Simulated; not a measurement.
# GdB (rocksalt): the equilibrium volume, part 2 of 4

At what volume is GdB (rocksalt) free of pressure? The start comes from a prototype table, not from a measured structure.

DFT PBE+U (U_eff = 6 eV on Gd 4f), scalar-relativistic, plane waves, PAW. The steps go on from the part before.

### 4 Next volume: 19.122 Å³/atom

Input file input.yaml:

```yaml
crystal:
  lattice:
    - [0.0, 2.6741209273, 2.6741209273]
    - [2.6741209273, 0.0, 2.6741209273]
    - [2.6741209273, 2.6741209273, 0.0]
  atoms:
    - { symbol: Gd, position: [0.5, 0.5, 0.5], spin: 7.88 }
    - { symbol: B, position: [0.0, 0.0, 0.0] }
basis:
  ecutwfc: 420
  ecutrho_ratio: 4
kpoints:
  mp_grid: { grid: [10, 10, 10] }
hamiltonian:
  xc: pbe
  hubbard:
    sites:
      - { species: Gd, l: f, u_eff: 6.0, starting_ns: start.occupation_matrices }
    ns_hold: { iters: 6 }
scf:
  occupations: { method: gaussian, width: 0.05 }
  lower_state_search: "off"
output:
  forces: true
  stress: true
  eigenvalues: true
  populations: true
  hubbard: { sites: [{ species: Gd, l: f }] }
magnetization:
  spin_polarized: true
```

start.occupation_matrices holds the open shells' occupation matrices from the neighbouring geometry.

Command:

```sh
$ dft run input.yaml --threads 2 --pin off --max-ram 2662MiB --backend cpu --events-out ev --progress --plain --runs-dir out
```

What it wrote:

```text
Warning: RAYON_NUM_THREADS=2 ignored (pool sized by the plan → 2); use --threads N
Gd: projections on atomic orbitals take those of the free atom [Kr 4d10] 4f7 5s2 5p6 5d1 6s2, of charge +0.00 (hamiltonian.pseudopotentials.projection_atoms); the dataset's partial waves leave at most 2.5e-4 of an orbital's norm unspanned inside its sphere
B: projections on atomic orbitals take those of the free atom [He] 2s2 2p1, of charge +0.00 (hamiltonian.pseudopotentials.projection_atoms); the dataset's partial waves leave at most 3.0e-9 of an orbital's norm unspanned inside its sphere
hamiltonian.hubbard.sites[].starting_ns: atoms 0 take their starting occupation matrices from start.occupation_matrices, whose run converged (SHA-256 )
Engine: dft, aarch64-unknown-linux-gnu
Pseudopotentials: kind: paw
Pseudopotential: Gd, paw, valence charge 18, recommended cutoff 420 eV (normal), Gd.paw
Pseudopotential: B, paw, valence charge 3, recommended cutoff 420 eV (normal), B.paw
Functional definition: PBE
  parameter kappa = 0.804
  parameter beta = 0.06672455060314922
  exchange = pbe_x(kappa = kappa, mu = beta*pi^2/3)
  correlation = pbe_c(beta = beta)
Crystal: 2 atoms, lattice volume = 38.245 Å³
Basis set: ecut = 420 eV, 725 PW (Γ), exchange–correlation on 54×54×54 points (8 copies of the dense FFT grid, shifted against one another)
Bands: 19, of which v1, the nominal top of the filled ones, is band 11 counted from 1 (10 counted from 0)
Symmetry: 48 space group operations
Space group: Fm-3m (ITA 225), of the structure as read, at distance tolerance 3.4e-5 Å
Magnetic group: BNS 225.116 (UNI 1618), of the structure as read, at distance tolerance 3.4e-5 Å
k-points: 47 of 1000
Non-local potential: Gd, projectors of the file, l = 0: 3, l = 1: 2, l = 2: 2, l = 3: 3
Non-local potential: B, projectors of the file, l = 0: 2, l = 1: 2, l = 2: 1
PAW form: soft (Blöchl's): semilocal exchange-correlation on the pseudo side does not see the compensation charge
PAW one-centre angular grid: Gd, 590 points (default); XC on 64 Gauss nodes
PAW one-centre angular grid: B, 110 points (default); XC on 64 Gauss nodes
Initial density: superposition of atomic densities (chi_scale 0.1, normalization cell, long waves kept (reshape's long-wave potential 0.00 eV rms))
Starting moments: Σ|m| = 7.88 μB on 1 of 2 sites
Initial wavefunctions: pseudopotential atomic-orbital guess
Functional: x = pbe(κ = 0.804, μ = 0.2195149727645171), c = pbe(β = 0.06672455060314922)
SCF iter   1: F=—  HF=-9485.033646 eV  |F-HF|=—  |Δ(HF+E_count)|=         —  Δρ=2.52e-1 (↑1.91e-1 ↓2.52e-1)  dr2=2.26e0  dr2_m=1.71e1  M=8.297 μB ∫|m|=8.297 μB  β_m=1.00  ethr=3.10e-3  ⟨swp⟩=5.9  Hψ=7596  notcnv=0
preconditioner: auto → Kerker (q_TF=auto, 2.469 Å⁻¹)  [metal: Δε(μ)=0.005 eV  Ē_g=13.553 eV  σ=0.050 eV  W_gap=0.05  n_scr=14 (ndim 8)  ℏωp=26.2 eV  f_vac=0.000  D(μ)=3.05/eV (n_scr^D=26)]
spin=Collinear: Kerker preconditioning applied to the charge; magnetization (m = ρ↑ − ρ↓) channel mixes plain (no charge-response kernel on spin).
SCF iter   2: F=—  HF=-9481.885715 eV  |F-HF|=—  |Δ(HF+E_count)|=    3.15e0  Δρ=3.96e-2 (↑1.70e-2 ↓3.96e-2)  dr2=8.80e-1  dr2_m=1.47e-1  M=8.253 μB ∫|m|=8.253 μB  β_m=1.00  ethr=3.10e-3  ⟨swp⟩=2.4  Hψ=4426  notcnv=0  defer=112
SCF iter   3: F=—  HF=-9484.196457 eV  |F-HF|=—  |Δ(HF+E_count)|=    2.31e0  Δρ=6.02e-3 (↑5.44e-3 ↓6.02e-3)  dr2=3.69e-2  dr2_m=1.57e-3  M=8.257 μB ∫|m|=8.257 μB  β_m=1.00  ethr=3.10e-3  ⟨swp⟩=2.6  Hψ=3753  notcnv=0  defer=113
SCF iter   4: F=—  HF=-9485.762369 eV  |F-HF|=—  |Δ(HF+E_count)|=    1.57e0  Δρ=3.61e-3 (↑3.55e-3 ↓3.61e-3)  dr2=8.36e-3  dr2_m=1.68e-3  M=8.252 μB ∫|m|=8.252 μB  β_m=0.30  ethr=1.76e-4  ⟨swp⟩=2.8  Hψ=4366  notcnv=0  defer=115
SCF iter   5: F=—  HF=-9486.554898 eV  |F-HF|=—  |Δ(HF+E_count)|=   7.93e-1  Δρ=3.45e-3 (↑3.45e-3 ↓3.12e-3)  dr2=1.80e-3  dr2_m=3.14e-3  M=8.243 μB ∫|m|=8.243 μB  β_m=1.00  ethr=3.98e-5  ⟨swp⟩=3.1  Hψ=4041  notcnv=0  defer=115
SCF iter   6: F=—  HF=-9486.923980 eV  |F-HF|=—  |Δ(HF+E_count)|=   3.69e-1  Δρ=1.83e-3 (↑1.83e-3 ↓1.62e-3)  dr2=2.55e-3  dr2_m=1.03e-4  M=8.240 μB ∫|m|=8.240 μB  β_m=1.00  ethr=8.57e-6  ⟨swp⟩=2.7  Hψ=3686  notcnv=0  defer=115
SCF iter   7: F=—  HF=-9487.099195 eV  |F-HF|=—  |Δ(HF+E_count)|=   1.75e-1  Δρ=1.72e-3 (↑1.72e-3 ↓8.85e-4)  dr2=1.20e-3  dr2_m=1.52e-4  M=8.231 μB ∫|m|=8.231 μB  β_m=1.00  ethr=8.57e-6  ⟨swp⟩=2.4  Hψ=3601  notcnv=0  defer=115
Mixer restart at iter 7: flushing history
SCF iter   8: F=—  HF=-9487.179948 eV  |F-HF|=—  |Δ(HF+E_count)|=         —  Δρ=2.09e-3 (↑2.09e-3 ↓3.01e-4)  dr2=1.57e-3  dr2_m=3.20e-4  M=8.221 μB ∫|m|=8.221 μB  β_m=0.30  ethr=5.70e-6  ⟨swp⟩=2.6  Hψ=3716  notcnv=0  defer=113
SCF iter   9: F=—  HF=-9487.217270 eV  |F-HF|=—  |Δ(HF+E_count)|=   3.73e-2  Δρ=8.47e-4 (↑8.47e-4 ↓3.37e-4)  dr2=8.76e-5  dr2_m=1.19e-4  M=8.218 μB ∫|m|=8.218 μB  β_m=0.30  ethr=5.70e-6  ⟨swp⟩=2.2  Hψ=3667  notcnv=0  defer=114
SCF iter  10: F=—  HF=-9487.237590 eV  |F-HF|=—  |Δ(HF+E_count)|=   2.03e-2  Δρ=4.97e-4 (↑4.48e-4 ↓4.97e-4)  dr2=6.43e-6  dr2_m=7.67e-5  M=8.215 μB ∫|m|=8.215 μB  β_m=0.30  ethr=4.17e-7  ⟨swp⟩=2.1  Hψ=2783  notcnv=0  defer=113
SCF iter  11: F=—  HF=-9487.247882 eV  |F-HF|=—  |Δ(HF+E_count)|=   1.03e-2  Δρ=6.03e-4 (↑6.03e-4 ↓4.11e-4)  dr2=1.96e-5  dr2_m=8.83e-5  M=8.210 μB ∫|m|=8.210 μB  β_m=0.30  ethr=3.06e-8  ⟨swp⟩=2.7  Hψ=3462  notcnv=0  defer=113
Mixer restart at iter 11: flushing history
spin-set hold released at iteration 11 (settled: charge residual and site-moment steps within their bounds): the magnetisation degrees of freedom join the quasi-Newton model from the next iteration; the mixer history was flushed
SCF iter  12: F=—  HF=-9487.253002 eV  |F-HF|=—  |Δ(HF+E_count)|=   5.12e-3  Δρ=4.46e-4 (↑4.46e-4 ↓4.10e-4)  dr2=2.38e-6  dr2_m=6.38e-5  M=8.207 μB ∫|m|=8.207 μB  β_m=0.65  ethr=3.06e-8  ⟨swp⟩=2.3  Hψ=2867  notcnv=0  defer=113
SCF iter  13: F=—  HF=-9487.258260 eV  |F-HF|=—  |Δ(HF+E_count)|=   5.26e-3  Δρ=3.38e-4 (↑3.38e-4 ↓1.76e-4)  dr2=2.00e-5  dr2_m=2.06e-5  M=8.194 μB ∫|m|=8.194 μB  β_m=0.59  ethr=1.14e-8  ⟨swp⟩=3.1  Hψ=4039  notcnv=0  defer=113
SCF iter  14: F=—  HF=-9487.258252 eV  |F-HF|=—  |Δ(HF+E_count)|=   7.89e-6  Δρ=1.50e-4 (↑1.47e-4 ↓1.50e-4)  dr2=1.61e-6  dr2_m=7.42e-6  M=8.191 μB ∫|m|=8.191 μB  β_m=0.80  ethr=1.14e-8  ⟨swp⟩=2.6  Hψ=3447  notcnv=0  defer=113
SCF iter  15: F=—  HF=-9487.258273 eV  |F-HF|=—  |Δ(HF+E_count)|=   2.08e-5  Δρ=1.02e-4 (↑1.02e-4 ↓1.01e-4)  dr2=1.19e-6  dr2_m=3.41e-6  M=8.185 μB ∫|m|=8.185 μB  β_m=0.90  ethr=7.67e-9  ⟨swp⟩=2.3  Hψ=2708  notcnv=0  defer=113
SCF iter  16: F=—  HF=-9487.258291 eV  |F-HF|=—  |Δ(HF+E_count)|=   1.80e-5  Δρ=6.84e-5 (↑6.84e-5 ↓6.62e-5)  dr2=3.48e-7  dr2_m=1.52e-6  M=8.176 μB ∫|m|=8.176 μB  β_m=0.95  ethr=5.65e-9  ⟨swp⟩=2.6  Hψ=2720  notcnv=0  defer=113
iter 17 met the thresholds in force, and the SCF goes on: an eigenvalue changes by 0.72 meV, over its tolerance of 0.50 meV (output.eigenvalues, Limitations)
SCF iter  17: F=-9487.258307 eV  HF=-9487.258307 eV  |F-HF|=1.46e-7  |Δ(HF+E_count)|=   1.61e-5  Δρ=1.74e-5 (↑1.53e-5 ↓1.74e-5)  dr2=1.16e-8  dr2_m=9.21e-8  M=8.158 μB ∫|m|=8.158 μB  β_m=0.97  ethr=4.76e-10  ⟨swp⟩=8.2  Hψ=10628  notcnv=0
SCF iter  18: F=-9487.258308 eV  HF=-9487.258308 eV  |F-HF|=2.30e-8  |Δ(HF+E_count)|=   5.99e-7  Δρ=6.57e-6 (↑3.45e-6 ↓6.57e-6)  dr2=1.25e-8  dr2_m=7.06e-9  M=8.154 μB ∫|m|=8.154 μB  ethr=5.54e-11  ⟨swp⟩=3.1  Hψ=6931  notcnv=0
SCF 1 converged in 18 iterations: F = -9487.258308 eV  dr2 = 1.25e-8
SCF converged after 18 iterations
an eigenvalue changed by more than its tolerance at an iteration that met the thresholds in force, so the SCF went on 1 time: the last check found none over its tolerance
Magnetization: 8.1537 μB (14.5769 up, 6.4231 down)
Absolute magnetization: 8.1538 μB (∫|ρ↑−ρ↓|, with the PAW one-centre terms)
Spin contamination: 0.0048 ħ² per cell (⟨S²⟩ above its minimum at these occupations)
Per-site moments (μB) at R_I (Å): [(7.153687227954858, 1.10307488251125), (0.40423654821907706, 1.10307488251125)]
Free energy (F): -9487.258308 eV
Harris-Foulkes:  -9487.258308 eV  (|F-HF|=2.30e-8)
Internal energy: -9487.253187 eV  (E = F + TS)
E sigma→0 (E₀):  -9487.255747 eV
Entropy (-TS):   -0.005120 eV (-2.560 meV/atom)
Fermi energy:    11.571646 eV
--- Per-component energies (eV) ---
  E_band       = -28.153231
  E_kinetic    = 449.908389
  E_local      = -2099.363430  (includes V_loc(G=0)·N_el)
  E_nonlocal   = 297.010756
  E_hartree    = 869.831234
  E_xc         = -265.745424
  E_vxc        = -291.464012  (∫ρ·V_xc dr)
  E_hubbard    = 0.063022  (on-site DFT+U / exact-exchange correction)
  E_vhub       = -20.882716  (the Hubbard potential's part of the band-sum identity)
  E_paw        = -6525.192830  (= ΣΔE_a)
  E_vpaw       = -103.023390  (= ΣTr[D̂ρ^β])
  E_aug_tail   = -0.000002  (compensation charges beyond the density's cutoff)
  E_ewald      = -2213.764902
  E_smearing   = -0.005120  (= −TS)
  E_closure    = 0.000000  (closes the sum)
  Σ components = -9487.258308   (vs F -9487.258308, Δ=0.00e0)
--- Specified on-site occupations, and those of the state reported ---
  electrons in the specified blocks: 7.0028 specified, 7.0029 found
  site 0 (l=f) ↑: largest change of an orbital's occupation 0.0003; electrons 6.9897 specified, 6.9909 found; spectral distance 0.0005
  site 0 (l=f) ↓: largest change of an orbital's occupation 0.0002; electrons 0.0131 specified, 0.0120 found; spectral distance 0.0005
--- Forces (eV/Å), atoms counted from 1 ---
  atom   1  Gd     0.00000000    -0.00000000    -0.00000000
  atom   2  B     -0.00000000     0.00000000    -0.00000000
  max |Σ_I F_I| component: 3.25e-29 eV/Å
--- Stress (GPa, compression-positive) ---
        2.871323       0.000000      -0.000000
       -0.000000       2.871323       0.000000
        0.000000       0.000000       2.871323
  P = ⅓ Tr σ = 2.8713 GPa (28.713 kbar)
--- Band table (eV; the first three rows and the last of 94) ---
  k-point 0 ↑: bands = ["-32.6407", "-9.8420", "-9.8420", "-9.8420", "3.7046", "4.5975", "4.6062", "4.6062", "4.6062", "4.7293", "4.7293", "4.7293", "13.4984", "13.4984", "13.4984", "13.9361", "13.9361", "13.9361", "14.9763"]
  k-point 1 ↑: bands = ["-32.6373", "-9.8953", "-9.8472", "-9.8472", "3.8912", "4.6036", "4.6144", "4.6145", "4.6145", "4.7210", "4.7210", "4.7296", "12.5361", "12.8628", "12.8628", "13.8885", "13.8885", "14.4844", "16.0649"]
  k-point 2 ↑: bands = ["-32.6284", "-10.0316", "-9.8608", "-9.8608", "4.3301", "4.6215", "4.6363", "4.6363", "4.7005", "4.7005", "4.7221", "4.7305", "11.2199", "11.8368", "11.8368", "14.4313", "14.4313", "14.9077", "17.7155"]
  k-point 46 ↓: bands = ["-29.3815", "-7.8673", "-7.7583", "-7.6457", "6.5903", "11.4075", "11.5761", "11.5766", "15.0324", "15.7105", "15.9642", "15.9807", "16.0219", "16.0539", "16.1316", "16.7759", "17.6532", "19.1060", "19.2229"]
Occupation matrices written to <dir>
--- Löwdin populations: 2 sites ---
  site symbol       q [e]    m [muB]
     0     Gd     17.5039     7.6180
     1      B      3.4765     0.5312
  spilling = 0.000934 (of n_electrons = 21.000000)
--- Occupation matrices: 1 shell (run DFT+U table (all-electron-ortho-atomic); ε = 6.69e-5) ---
  Gd0 f_4F: site group Oh (m-3m)
  Gd0 f_4F up     Tr n = 6.9909  λ = 0.998 0.998 0.998 0.999 0.999 0.999 1.000  [3× z3 0.33 (T1u 1.00) T1u(1.00) | 3× z(x2-y2) 0.33 (T2u 1.00) T2u(1.00) | xyz 1.00 (A2u 1.00) A2u(1.00)]
  Gd0 f_4F dn     Tr n = 0.0120  λ = 0.000 0.001 0.001 0.001 0.003 0.003 0.003  [xyz 1.00 (A2u 1.00) A2u(1.00) | 3× z(x2-y2) 0.33 (T2u 1.00) T2u(1.00) | 3× z3 0.33 (T1u 1.00) T1u(1.00)]
  specified occupation → Gd0 f_4F up: matrix, ‖Δ‖_F = 0.0005, Tr Δ = -0.0012, displaced = 0.0006, d_λ = 0.0005; orbital distance = 0.0000
  specified occupation → Gd0 f_4F dn: matrix, ‖Δ‖_F = 0.0005, Tr Δ = +0.0011, displaced = 0.0006, d_λ = 0.0005; orbital distance = 0.0000
  Tr n, λ and their labels are of the run-group-symmetrised matrices; stabiliser: 48 of 96 elements of G0×{1,Θ} (closed), max defect 4.3e-15 at τ = 1.4e-5
```

It took 5 s on 2 threads of Arm Neoverse V2, shared host; peak memory 0.37 GiB.

In short: volume 19.122 Å³/atom, pressure 2.87 GPa, no gap, spin moments in the atoms' spheres Gd 7.15; B 0.40 μB.

[end of part 2 of 4]
